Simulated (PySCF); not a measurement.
# C2H7BF2O: spin-spin couplings at several levels of theory, part 2 of 4

PySCF 2.14.0. Atoms count from 0.

### 5 Spin-spin couplings: PBE/pcJ-1

The job: settings as JSON, then the geometry in Å.

```
{"job": {"kind": "j", "xc": "PBE", "basis": "pcJ-1"}, "charge": 0, "multiplicity": 1}
C     -1.152981    -0.788636    -0.097953
O      0.008162    -0.006505    -0.395392
B      1.470303    -0.642059     0.202655
F      1.322548    -0.488079     1.561755
C     -0.148086     1.373502    -0.175164
F     -1.033600     1.861541    -1.066166
H     -2.017668    -0.336171    -0.598390
H     -1.300416    -0.833444     0.991423
H     -0.961754    -1.791170    -0.493308
H      2.275007     0.113225    -0.316876
H      1.401009    -1.788793    -0.203022
H      0.845698     1.812698    -0.332009
H     -0.522262     1.555123     0.846407
```

Method: PBE/pcJ-1 indirect spin-spin coupling, non-relativistic, gas phase.

The program printed:

```text
coarse grid: 10856 points
cycle   1  E = -379.6273774708  dE =  4.150e-01  |g| = 7.425e-01  |ddm| = 2.649e+00
cycle   2  E = -379.4478725791  dE =  1.795e-01  |g| = 1.335e+00  |ddm| = 1.927e+00
cycle   3  E = -379.7147321466  dE = -2.669e-01  |g| = 1.168e-01  |ddm| = 1.382e+00
cycle   4  E = -379.7169799274  dE = -2.248e-03  |g| = 5.722e-02  |ddm| = 1.229e-01
cycle   5  E = -379.7175238074  dE = -5.439e-04  |g| = 2.177e-02  |ddm| = 4.670e-02
cycle   6  E = -379.7175973196  dE = -7.351e-05  |g| = 6.319e-03  |ddm| = 1.545e-02
cycle   7  E = -379.7176041640  dE = -6.844e-06  |g| = 1.632e-03  |ddm| = 4.489e-03
final grid: 105648 points
cycle   8  E = -379.7910256325  dE = -2.350e-04  |g| = 2.273e-02  |ddm| = 2.730e-02
cycle   9  E = -379.7907918343  dE =  2.338e-04  |g| = 4.381e-02  |ddm| = 3.072e-02
cycle  10  E = -379.7911071284  dE = -3.153e-04  |g| = 4.147e-03  |ddm| = 2.190e-02
cycle  11  E = -379.7911106068  dE = -3.478e-06  |g| = 1.220e-03  |ddm| = 3.603e-03
cycle  12  E = -379.7911108169  dE = -2.101e-07  |g| = 5.383e-04  |ddm| = 9.372e-04
cycle  13  E = -379.7911108606  dE = -4.364e-08  |g| = 6.812e-05  |ddm| = 4.244e-04
cycle  14  E = -379.7911108614  dE = -7.974e-10  |g| = 2.357e-05  |ddm| = 5.948e-05
converged SCF energy = -379.7911108614

Indirect spin-spin couplings (Hz)
  i      j    bonds     total        FC       PSO       DSO        SD
  0 C    1 O    1     20.891    22.339    -1.309    -0.138         -
  0 C    2 B    2      0.038     0.159    -0.114    -0.005    -0.001
  0 C    3 F    3      1.497     1.762    -0.111    -0.019    -0.135
  0 C    4 C    2     -0.597    -0.385    -0.197    -0.015         -
  0 C    5 F    3      0.750     1.048    -0.094    -0.053    -0.151
  0 C    6 H    1    140.276   139.483    -0.051     0.843         -
  0 C    7 H    1    139.671   138.891    -0.069     0.848         -
  0 C    8 H    1    146.142   145.460    -0.114     0.796         -
  0 C    9 H    3      4.256     4.298     0.362    -0.404         -
  0 C   10 H    3      2.816     2.781    -0.065     0.099         -
  0 C   11 H    3      7.179     7.214     0.583    -0.618         -
  0 C   12 H    3      3.624     3.542     0.021     0.061         -
  1 O    2 B    1     15.684    16.103     0.385    -0.181    -0.624
  1 O    3 F    2    -10.038    -2.924    -2.656    -0.079    -4.379
  1 O    4 C    1     25.244    23.518     1.899    -0.173         -
  1 O    5 F    2    -23.461    -7.477    -9.523     0.011    -6.471
  1 O    6 H    2     -3.190    -2.608    -0.616     0.033         -
  1 O    7 H    2     -1.765    -1.299    -0.511     0.045         -
  1 O    8 H    2     -9.382    -8.710    -0.664    -0.007         -
  1 O    9 H    2    -10.966   -11.074     0.261    -0.153         -
  1 O   10 H    2    -11.980   -12.081     0.254    -0.153         -
  1 O   11 H    2    -13.205   -13.293     0.123    -0.035         -
  1 O   12 H    2     -1.845    -1.901     0.015     0.042         -
  2 B    3 F    1   -191.101  -155.106   -36.616     0.665    -0.043
  2 B    4 C    2      1.106     1.194    -0.124     0.036    -0.001
  2 B    5 F    3     -1.622    -0.971    -0.543    -0.389     0.280
  2 B    6 H    3      2.514     2.529     0.523    -0.562     0.023
  2 B    7 H    3      0.247     0.339    -0.054    -0.028    -0.010
  2 B    8 H    3      0.526     0.548    -0.155     0.162    -0.029
  2 B    9 H    1    134.727   134.522    -1.319     1.201     0.323
  2 B   10 H    1    137.817   137.598    -1.315     1.191     0.342
  2 B   11 H    3      0.413     0.467    -0.376     0.368    -0.046
  2 B   12 H    3     -0.148    -0.097     0.101    -0.149    -0.003
  3 F    4 C    3      0.627     1.186    -0.662     0.109    -0.007
  3 F    5 F    4      3.205     0.214     6.314    -1.083    -2.241
  3 F    6 H    4     -0.274    -0.404     1.402    -1.340     0.067
  3 F    8 H    4      0.459    -0.135     1.234    -0.482    -0.158
  3 F    9 H    2     43.938    47.711    -2.200    -0.828    -0.745
  3 F   10 H    2     41.396    44.973    -1.999    -0.855    -0.723
  3 F   11 H    4      0.492     0.119     0.356     0.151    -0.135
  4 C    5 F    1   -324.266  -330.609    -7.801     0.836    13.308
  4 C    6 H    3      2.036     2.122    -0.144     0.057         -
  4 C    7 H    3      0.565     0.622    -0.050    -0.007         -
  4 C    8 H    3      7.574     7.610     0.516    -0.552         -
  4 C    9 H    3      4.937     4.934    -0.205     0.208         -
  4 C   10 H    3      6.695     6.717     0.318    -0.340         -
  4 C   11 H    1    171.638   171.253    -0.887     1.272         -
  4 C   12 H    1    166.321   165.892    -0.869     1.299         -
  5 F    6 H    4      0.511     0.217    -0.625     1.227    -0.309
  5 F    7 H    4      2.199     1.497     2.057    -0.969    -0.385
  5 F    8 H    4      3.516     3.492     1.477    -1.335    -0.119
  5 F    9 H    4      1.385     1.279     0.964    -0.769    -0.089
  5 F   10 H    4      6.386     6.430     1.076    -1.187     0.068
  5 F   11 H    2     45.156    46.253     3.214    -1.308    -3.003
  5 F   12 H    2     58.612    59.629     3.559    -1.181    -3.395
  6 H    7 H    2     -7.073    -7.142     2.379    -2.310         -
  6 H    8 H    2    -11.462   -11.481     2.412    -2.393         -
  6 H    9 H    4      1.323     1.421     1.518    -1.616         -
  6 H   10 H    4      0.389     0.470     1.270    -1.351         -
  6 H   11 H    4     -0.511    -0.334     1.983    -2.161         -
  6 H   12 H    4      0.333     0.433    -0.053    -0.046         -
  7 H    8 H    2    -10.897   -10.937     2.349    -2.309         -
  7 H    9 H    4     -0.400    -0.251     1.324    -1.473         -
  7 H   11 H    4     -0.744    -0.600     1.609    -1.752         -
  7 H   12 H    4      0.296     0.242    -1.501     1.555         -
  8 H    9 H    4      0.239     0.340     0.967    -1.068         -
  8 H   10 H    4     -0.264    -0.399    -1.735     1.871         -
  8 H   11 H    4      1.006     1.117     1.993    -2.104         -
  8 H   12 H    4     -0.511    -0.396     1.793    -1.908         -
  9 H   10 H    2      4.669     4.630     1.126    -1.087         -
  9 H   11 H    4     -0.642    -0.854    -2.309     2.522         -
  9 H   12 H    4     -0.278    -0.188     0.672    -0.762         -
 11 H   12 H    2     -2.900    -3.048     2.040    -1.892         -
```

Run time: 28 s. Hardware: 1 thread of Arm Neoverse V2, shared host; peak memory 0.83 GiB.

In short: J(C4,F5) -324.3 Hz, J(B2,F3) -191.1 Hz, J(C4,H11) 169.0 Hz (means over like pairs).

### 6 Spin-spin couplings: KT2/pcJ-1

The job, as its differences from that of step 5:

```diff
@@ -1,2 +1,2 @@
-{"job": {"kind": "j", "xc": "PBE", "basis": "pcJ-1"}, "charge": 0, "multiplicity": 1}
+{"job": {"kind": "j", "xc": "KT2", "basis": "pcJ-1"}, "charge": 0, "multiplicity": 1}
 C     -1.152981    -0.788636    -0.097953
```

Method: KT2/pcJ-1 indirect spin-spin coupling, non-relativistic, gas phase.

The program printed:

```text
coarse grid: 10856 points
cycle   1  E = -385.4807999757  dE =  4.693e-01  |g| = 9.566e-01  |ddm| = 2.618e+00
cycle   2  E = -385.1575210902  dE =  3.233e-01  |g| = 1.734e+00  |ddm| = 2.446e+00
cycle   3  E = -385.6140917703  dE = -4.566e-01  |g| = 1.498e-01  |ddm| = 1.904e+00
cycle   4  E = -385.6171526687  dE = -3.061e-03  |g| = 8.939e-02  |ddm| = 1.700e-01
cycle   5  E = -385.6184307752  dE = -1.278e-03  |g| = 2.260e-02  |ddm| = 6.237e-02
cycle   6  E = -385.6185175344  dE = -8.676e-05  |g| = 7.637e-03  |ddm| = 1.687e-02
cycle   7  E = -385.6185270975  dE = -9.563e-06  |g| = 2.456e-03  |ddm| = 4.921e-03
final grid: 105648 points
cycle   8  E = -385.7439402226  dE = -8.465e-04  |g| = 4.885e-02  |ddm| = 4.558e-02
cycle   9  E = -385.7429648721  dE =  9.754e-04  |g| = 9.203e-02  |ddm| = 8.274e-02
cycle  10  E = -385.7442623598  dE = -1.297e-03  |g| = 6.975e-03  |ddm| = 5.976e-02
cycle  11  E = -385.7442685975  dE = -6.238e-06  |g| = 3.906e-03  |ddm| = 5.260e-03
cycle  12  E = -385.7442710290  dE = -2.431e-06  |g| = 4.446e-04  |ddm| = 2.237e-03
cycle  13  E = -385.7442710705  dE = -4.144e-08  |g| = 1.226e-04  |ddm| = 4.974e-04
cycle  14  E = -385.7442710739  dE = -3.466e-09  |g| = 2.845e-05  |ddm| = 1.055e-04
cycle  15  E = -385.7442710741  dE = -1.482e-10  |g| = 1.122e-05  |ddm| = 2.388e-05
converged SCF energy = -385.7442710741

Indirect spin-spin couplings (Hz)
  i      j    bonds     total        FC       PSO       DSO        SD
  0 C    1 O    1     22.965    24.347    -1.244    -0.138         -
  0 C    2 B    2     -0.229    -0.112    -0.109    -0.005    -0.003
  0 C    3 F    3      0.978     1.191    -0.065    -0.019    -0.128
  0 C    4 C    2     -0.966    -0.765    -0.186    -0.015         -
  0 C    5 F    3     -0.194     0.023    -0.013    -0.053    -0.151
  0 C    6 H    1    148.283   147.538    -0.082     0.828         -
  0 C    7 H    1    147.584   146.848    -0.097     0.833         -
  0 C    8 H    1    155.665   155.025    -0.141     0.780         -
  0 C    9 H    3      4.879     4.920     0.364    -0.405         -
  0 C   10 H    3      3.033     2.999    -0.065     0.099         -
  0 C   11 H    3      7.702     7.736     0.585    -0.619         -
  0 C   12 H    3      3.811     3.731     0.019     0.061         -
  1 O    2 B    1     17.427    17.797     0.396    -0.181    -0.585
  1 O    3 F    2     -5.505     2.079    -2.446    -0.078    -5.060
  1 O    4 C    1     27.991    26.347     1.818    -0.173         -
  1 O    5 F    2    -19.005    -2.236    -8.988     0.011    -7.791
  1 O    6 H    2     -2.988    -2.429    -0.594     0.034         -
  1 O    7 H    2     -0.989    -0.535    -0.500     0.046         -
  1 O    8 H    2    -10.474    -9.827    -0.640    -0.006         -
  1 O    9 H    2    -12.442   -12.557     0.268    -0.153         -
  1 O   10 H    2    -13.979   -14.087     0.260    -0.152         -
  1 O   11 H    2    -15.090   -15.195     0.139    -0.034         -
  1 O   12 H    2     -1.192    -1.267     0.032     0.044         -
  2 B    3 F    1   -212.338  -178.701   -34.370     0.663     0.069
  2 B    4 C    2      0.548     0.634    -0.120     0.036    -0.002
  2 B    5 F    3     -2.663    -2.042    -0.512    -0.389     0.280
  2 B    6 H    3      2.446     2.464     0.523    -0.563     0.022
  2 B    7 H    3      0.237     0.327    -0.054    -0.028    -0.008
  2 B    8 H    3      0.487     0.507    -0.153     0.161    -0.029
  2 B    9 H    1    142.520   142.365    -1.294     1.187     0.261
  2 B   10 H    1    146.305   146.139    -1.289     1.178     0.277
  2 B   11 H    3      0.431     0.479    -0.372     0.368    -0.044
  2 B   12 H    3     -0.197    -0.147     0.101    -0.149    -0.002
  3 F    4 C    3     -0.063     0.451    -0.618     0.109    -0.005
  3 F    5 F    4      1.814    -0.896     6.661    -1.085    -2.866
  3 F    6 H    4     -0.581    -0.718     1.423    -1.344     0.058
  3 F    7 H    4     -0.394    -0.510    -0.628     0.981    -0.236
  3 F    8 H    4      0.410    -0.187     1.250    -0.486    -0.167
  3 F    9 H    2     46.443    50.392    -2.253    -0.839    -0.857
  3 F   10 H    2     43.258    47.008    -2.046    -0.866    -0.837
  3 F   11 H    4      0.415     0.051     0.359     0.148    -0.143
  3 F   12 H    4     -0.294    -0.492    -0.379     0.803    -0.226
  4 C    5 F    1   -325.901  -332.359    -8.015     0.836    13.638
  4 C    6 H    3      2.080     2.165    -0.141     0.057         -
  4 C    7 H    3      0.472     0.526    -0.047    -0.008         -
  4 C    8 H    3      8.320     8.356     0.518    -0.553         -
  4 C    9 H    3      5.425     5.423    -0.204     0.207         -
  4 C   10 H    3      7.910     7.932     0.319    -0.341         -
  4 C   11 H    1    184.824   184.455    -0.887     1.256         -
  4 C   12 H    1    178.191   177.781    -0.873     1.283         -
  5 F    7 H    4      1.715     1.044     2.060    -0.974    -0.415
  5 F    8 H    4      3.797     3.767     1.508    -1.340    -0.139
  5 F    9 H    4      1.470     1.350     1.000    -0.772    -0.109
  5 F   10 H    4      7.804     7.827     1.090    -1.191     0.078
  5 F   11 H    2     46.564    48.379     2.971    -1.321    -3.464
  5 F   12 H    2     61.184    62.984     3.319    -1.196    -3.923
  6 H    7 H    2    -10.155   -10.215     2.396    -2.336         -
  6 H    8 H    2    -15.834   -15.845     2.431    -2.421         -
  6 H    9 H    4      1.870     1.970     1.521    -1.622         -
  6 H   10 H    4      0.316     0.400     1.273    -1.356         -
  6 H   11 H    4     -0.850    -0.670     1.988    -2.168         -
  6 H   12 H    4      0.263     0.362    -0.046    -0.054         -
  7 H    8 H    2    -15.084   -15.116     2.368    -2.336         -
  7 H    9 H    4     -0.585    -0.434     1.328    -1.479         -
  7 H   10 H    4     -0.164    -0.071     0.165    -0.258         -
  7 H   11 H    4     -1.156    -1.009     1.613    -1.759         -
  8 H    9 H    4      0.151     0.254     0.971    -1.073         -
  8 H   10 H    4     -0.678    -0.814    -1.734     1.870         -
  8 H   11 H    4      1.389     1.504     1.997    -2.112         -
  8 H   12 H    4     -0.971    -0.852     1.797    -1.915         -
  9 H   10 H    2      7.022     6.988     1.137    -1.103         -
  9 H   11 H    4     -1.286    -1.500    -2.309     2.523         -
  9 H   12 H    4     -0.434    -0.342     0.676    -0.768         -
 10 H   11 H    4     -0.265    -0.170     0.956    -1.051         -
 10 H   12 H    4      0.238     0.367     1.339    -1.468         -
 11 H   12 H    2     -4.368    -4.509     2.057    -1.916         -
```

It took 30 s on 1 thread of Arm Neoverse V2, shared host; peak memory 0.83 GiB.

In short: J(C4,F5) -325.9 Hz, J(B2,F3) -212.3 Hz, J(C4,H11) 181.5 Hz (means over like pairs).

### 7 Spin-spin couplings: PBE0/pcJ-1

The job, as its differences from that of step 6:

```diff
@@ -1,2 +1,2 @@
-{"job": {"kind": "j", "xc": "KT2", "basis": "pcJ-1"}, "charge": 0, "multiplicity": 1}
+{"job": {"kind": "j", "xc": "PBE0", "basis": "pcJ-1"}, "charge": 0, "multiplicity": 1}
 C     -1.152981    -0.788636    -0.097953
```

Method: PBE0/pcJ-1 indirect spin-spin coupling, non-relativistic, gas phase.

The program printed:

```text
coarse grid: 10856 points
cycle   1  E = -379.6721170431  dE =  4.920e-01  |g| = 7.047e-01  |ddm| = 2.601e+00
cycle   2  E = -379.6141395837  dE =  5.798e-02  |g| = 9.767e-01  |ddm| = 1.151e+00
cycle   3  E = -379.7517539019  dE = -1.376e-01  |g| = 5.480e-02  |ddm| = 6.883e-01
cycle   4  E = -379.7521315059  dE = -3.776e-04  |g| = 2.923e-02  |ddm| = 4.711e-02
cycle   5  E = -379.7522655004  dE = -1.340e-04  |g| = 1.042e-02  |ddm| = 2.102e-02
cycle   6  E = -379.7522821284  dE = -1.663e-05  |g| = 2.408e-03  |ddm| = 5.882e-03
cycle   7  E = -379.7522831907  dE = -1.062e-06  |g| = 4.403e-04  |ddm| = 1.662e-03
final grid: 105648 points
cycle   8  E = -379.8068450965  dE = -1.568e-04  |g| = 1.323e-02  |ddm| = 1.900e-02
cycle   9  E = -379.8068157798  dE =  2.932e-05  |g| = 1.887e-02  |ddm| = 1.473e-02
cycle  10  E = -379.8068725701  dE = -5.679e-05  |g| = 1.558e-03  |ddm| = 9.054e-03
cycle  11  E = -379.8068730452  dE = -4.751e-07  |g| = 5.189e-04  |ddm| = 1.364e-03
cycle  12  E = -379.8068730897  dE = -4.454e-08  |g| = 1.770e-04  |ddm| = 3.216e-04
cycle  13  E = -379.8068730941  dE = -4.416e-09  |g| = 2.417e-05  |ddm| = 1.156e-04
cycle  14  E = -379.8068730942  dE = -9.254e-11  |g| = 7.382e-06  |ddm| = 1.901e-05
converged SCF energy = -379.8068730942

Indirect spin-spin couplings (Hz)
  i      j    bonds     total        FC       PSO       DSO        SD
  0 C    1 O    1     16.474    18.013    -1.401    -0.138         -
  0 C    2 B    2     -0.050     0.057    -0.101    -0.005    -0.001
  0 C    3 F    3      1.307     1.441     0.002    -0.019    -0.117
  0 C    4 C    2     -1.055    -0.861    -0.179    -0.015         -
  0 C    5 F    3      1.269     1.497    -0.025    -0.053    -0.149
  0 C    6 H    1    145.354   144.585    -0.064     0.833         -
  0 C    7 H    1    144.956   144.192    -0.074     0.838         -
  0 C    8 H    1    150.834   150.167    -0.120     0.786         -
  0 C    9 H    3      3.786     3.826     0.364    -0.404         -
  0 C   10 H    3      2.547     2.512    -0.064     0.099         -
  0 C   11 H    3      6.872     6.907     0.584    -0.618         -
  0 C   12 H    3      3.279     3.201     0.018     0.061         -
  1 O    2 B    1     14.750    15.209     0.336    -0.181    -0.613
  1 O    3 F    2    -16.452    -9.378    -2.684    -0.079    -4.311
  1 O    4 C    1     19.818    18.311     1.680    -0.173         -
  1 O    5 F    2    -30.685   -14.818    -9.498     0.011    -6.379
  1 O    6 H    2     -2.777    -2.202    -0.608     0.034         -
  1 O    7 H    2     -1.738    -1.298    -0.486     0.046         -
  1 O    8 H    2     -8.503    -7.833    -0.662    -0.007         -
  1 O    9 H    2    -10.266   -10.372     0.259    -0.153         -
  1 O   10 H    2    -11.290   -11.384     0.247    -0.153         -
  1 O   11 H    2    -11.637   -11.689     0.087    -0.035         -
  1 O   12 H    2     -1.727    -1.769    -0.001     0.043         -
  2 B    3 F    1   -152.907  -120.079   -33.394     0.664    -0.099
  2 B    4 C    2      0.883     0.962    -0.114     0.036    -0.000
  2 B    5 F    3     -1.500    -0.962    -0.410    -0.388     0.260
  2 B    6 H    3      2.288     2.301     0.528    -0.562     0.021
  2 B    7 H    3      0.243     0.329    -0.049    -0.028    -0.009
  2 B    8 H    3      0.480     0.501    -0.155     0.162    -0.029
  2 B    9 H    1    137.311   137.151    -1.289     1.190     0.259
  2 B   10 H    1    140.423   140.248    -1.284     1.181     0.278
  2 B   11 H    3      0.340     0.386    -0.370     0.368    -0.045
  2 B   12 H    3     -0.122    -0.073     0.102    -0.149    -0.003
  3 F    4 C    3      0.381     0.741    -0.459     0.109    -0.010
  3 F    5 F    4      1.634    -0.936     5.508    -1.083    -1.854
  3 F    6 H    4     -0.407    -0.552     1.439    -1.342     0.049
  3 F    8 H    4      0.294    -0.211     1.159    -0.484    -0.171
  3 F    9 H    2     48.178    51.477    -1.629    -0.831    -0.839
  3 F   10 H    2     45.915    49.049    -1.464    -0.858    -0.812
  3 F   11 H    4      0.416     0.067     0.358     0.150    -0.159
  4 C    5 F    1   -289.547  -299.705    -4.627     0.836    13.948
  4 C    6 H    3      2.057     2.134    -0.134     0.057         -
  4 C    7 H    3      0.518     0.573    -0.048    -0.008         -
  4 C    8 H    3      7.452     7.488     0.516    -0.553         -
  4 C    9 H    3      4.444     4.439    -0.202     0.208         -
  4 C   10 H    3      6.083     6.105     0.319    -0.340         -
  4 C   11 H    1    177.540   177.149    -0.866     1.257         -
  4 C   12 H    1    172.588   172.154    -0.849     1.283         -
  5 F    7 H    4      1.438     0.809     1.984    -0.972    -0.383
  5 F    8 H    4      2.656     2.602     1.517    -1.338    -0.125
  5 F    9 H    4      1.061     0.972     0.951    -0.769    -0.093
  5 F   10 H    4      5.493     5.491     1.135    -1.188     0.056
  5 F   11 H    2     48.978    50.051     3.457    -1.316    -3.214
  5 F   12 H    2     61.460    62.370     3.904    -1.190    -3.624
  6 H    7 H    2     -9.109    -9.162     2.384    -2.330         -
  6 H    8 H    2    -13.600   -13.602     2.416    -2.413         -
  6 H    9 H    4      1.290     1.389     1.519    -1.619         -
  6 H   10 H    4      0.332     0.415     1.270    -1.353         -
  6 H   11 H    4     -0.550    -0.371     1.986    -2.165         -
  6 H   12 H    4      0.269     0.373    -0.054    -0.051         -
  7 H    8 H    2    -12.964   -12.991     2.355    -2.329         -
  7 H    9 H    4     -0.397    -0.245     1.324    -1.475         -
  7 H   11 H    4     -0.738    -0.592     1.610    -1.756         -
  7 H   12 H    4      0.177     0.123    -1.498     1.553         -
  8 H    9 H    4      0.216     0.319     0.967    -1.070         -
  8 H   10 H    4     -0.272    -0.412    -1.732     1.872         -
  8 H   11 H    4      1.003     1.114     1.998    -2.108         -
  8 H   12 H    4     -0.524    -0.406     1.794    -1.912         -
  9 H   10 H    2      4.291     4.256     1.132    -1.097         -
  9 H   11 H    4     -0.747    -0.966    -2.306     2.526         -
  9 H   12 H    4     -0.289    -0.196     0.672    -0.766         -
 11 H   12 H    2     -4.766    -4.908     2.059    -1.917         -
```

It took 46 s on 1 thread of Arm Neoverse V2, shared host; peak memory 1 GiB.

In short: J(C4,F5) -289.5 Hz, J(C4,H11) 175.1 Hz, J(B2,F3) -152.9 Hz (means over like pairs).

(Continued in part 3 of 4.)
